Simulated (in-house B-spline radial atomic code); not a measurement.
# Sb¹⁵⁺: ionisation energy by several methods

How far do functionals differ on the ionisation energy of Sb¹⁵⁺? Each run solves Sb¹⁵⁺ and then the next ion ([Ar] 3d10 4s2 4p5).

Method: scalar-relativistic (X2C), several functionals, spin-polarised; spherical all-electron atom at the radial basis limit. Code: in-house B-spline radial atomic code version 1.

### 1 Starting point

| Quantity | Value |
| --- | --- |
| element | antimony (Z = 51) |
| charge | +15 |
| electrons | 36 |
| configuration | [Ar] 3d10 4s2 4p6 |
| nucleus | Fermi, rms radius 4.680 fm |

The outer shells:

[Ar] 3d10 4s2 4p6
```
[Ar] core
3d [↑↓][↑↓][↑↓][↑↓][↑↓]
4s [↑↓]
4p [↑↓][↑↓][↑↓]
```

Where spins are not typed, each open shell is filled with up spins first.

### 2 LDA (VWN5)

Settings of the run:

```ini
Z = 51
electrons = 36.0
configuration = [Ar] 3d10 4s2 4p6
hamiltonian = x2c
method = lda,vwn
spin_polarised = True
nucleus = fermi
rms_radius = 4.6802
mass_number = 121
atomic_mass = 120.903811353
speed_of_light = 137.035999084
```

Main fields of the result record, rounded:

```text
{
  "status": "converged",
  "scf [iteration, energy, orbital gradient]": [
    [1, -6361.73165233, 2.09],
    [2, -6388.62386966, 0.938],
    [3, -6393.48994723, 0.273],
    [4, -6393.95701834, 0.0785],
    [5, -6393.99344838, 0.0356],
    [6, -6394.0015261, 0.000832],
    [7, -6394.00153115, 1.59e-05],
    [8, -6394.00153115, 5.26e-07],
    [9, -6394.00153115, 7.96e-09]
  ],
  "energy [hartree]": {"total": -6394.00153115, "kinetic": 6751.52240977, "nuclear": -15056.6745338, "coulomb": 2064.23767029, "xc": -153.087077405},
  "orbitals [hartree, bohr; up spins, the down spins are equal]": [
    ["name", "occ", "eps", "<r>", "<r^2>", "<1/r>", "r_max"],
    ["1s up", 1.0, -1123.4701, 0.027861, 0.0010613, 56.817, 0.017666],
    ["2s up", 1.0, -182.33436, 0.12218, 0.017661, 12.906, 0.10369],
    ["2p up", 3.0, -165.2775, 0.10683, 0.013946, 11.974, 0.08275],
    ["3s up", 1.0, -45.927021, 0.32901, 0.12381, 4.5545, 0.29955],
    ["3p up", 3.0, -40.351515, 0.32645, 0.12364, 4.2594, 0.29249],
    ["3d up", 5.0, -31.833515, 0.30196, 0.10784, 4.0147, 0.24221],
    ["4s up", 1.0, -16.951273, 0.73094, 0.60004, 1.954, 0.69499],
    ["4p up", 3.0, -15.058839, 0.76148, 0.6548, 1.8168, 0.72055]
  ],
  "sum_r [bohr^k]": {"-1": 300.9114, "1": 12.60818, "2": 7.317926},
  "ionisation_energy [hartree]": 15.5844348
}
```

Wall time 0.18 s (1 thread, shared host).

The run also solves the next ion with the same method; the record keeps the difference, ionisation_energy.

### 3 PBE, a GGA

Changes to the settings of step 2:

```diff
@@ -4,3 +4,3 @@
 hamiltonian = x2c
-method = lda,vwn
+method = pbe,pbe
 spin_polarised = True
```

Results of the run:

```text
{
  "status": "converged",
  "iterations": 9,
  "energy [hartree]": {"total": -6399.85835867, "kinetic": 6760.04097381, "nuclear": -15065.7072572, "coulomb": 2064.82674089, "xc": -159.018816148},
  "orbitals [hartree, bohr; up spins, the down spins are equal]": [
    ["name", "occ", "eps", "<r>"],
    ["1s up", 1.0, -1124.8296, 0.027833],
    ["2s up", 1.0, -182.49924, 0.12206],
    ["2p up", 3.0, -165.32191, 0.10679],
    ["3s up", 1.0, -45.985889, 0.32848],
    ["3p up", 3.0, -40.371818, 0.32611],
    ["3d up", 5.0, -31.823536, 0.30185],
    ["4s up", 1.0, -16.957835, 0.731],
    ["4p up", 3.0, -15.056563, 0.76182]
  ],
  "sum_r [bohr^k]": {"-1": 301.1055, "1": 12.60564, "2": 7.315708},
  "ionisation_energy [hartree]": 15.5777424
}
```

It took 0.2 s on 1 thread, shared host.

### 4 The ladder

| method | rung | total energy (hartree) | ΔSCF (eV) | −ε highest (eV) | ΔSCF less tabulated (eV) |
| --- | --- | --- | --- | --- | --- |
| LDA (VWN5) | LDA | -6394.0015 | 424.07 | 409.77 (4p up) | +4.07 |
| PBE | GGA | -6399.8584 | 423.89 | 409.71 (4p up) | +3.89 |

What this shows: The tabulated ionisation energy is 420 ± 3 eV (tabulated theoretical; NIST Atomic Spectra Database). PBE comes nearest (+3.89 eV) and LDA (VWN5) is farthest (+4.07 eV, 0.97 %). All methods miss on the same side by much the same amount, which points to something that they share. Relativistic terms that these runs lack can be as large as the gaps between close methods, so the nearest may be so by luck. Spin-orbit coupling is left out. Open shells are averaged (over orientations, and over spins where the run is restricted), while tables refer to the lowest levels. For the semilocal functionals minus the highest level recovers only 97 % of their own ΔSCF value, a mark of self-interaction.

Members of this set that are not shown: 5 used exact exchange with fractional occupations of an open shell, which is unsound here.

Cost against accuracy (CPU time on one thread of a shared host; * marks runs that also wrote radial tables):

| method | CPU time | miss (eV) |
| --- | --- | --- |
| LDA (VWN5) | 0.18 s | +4.07 |
| PBE | 0.2 s | +3.89 |
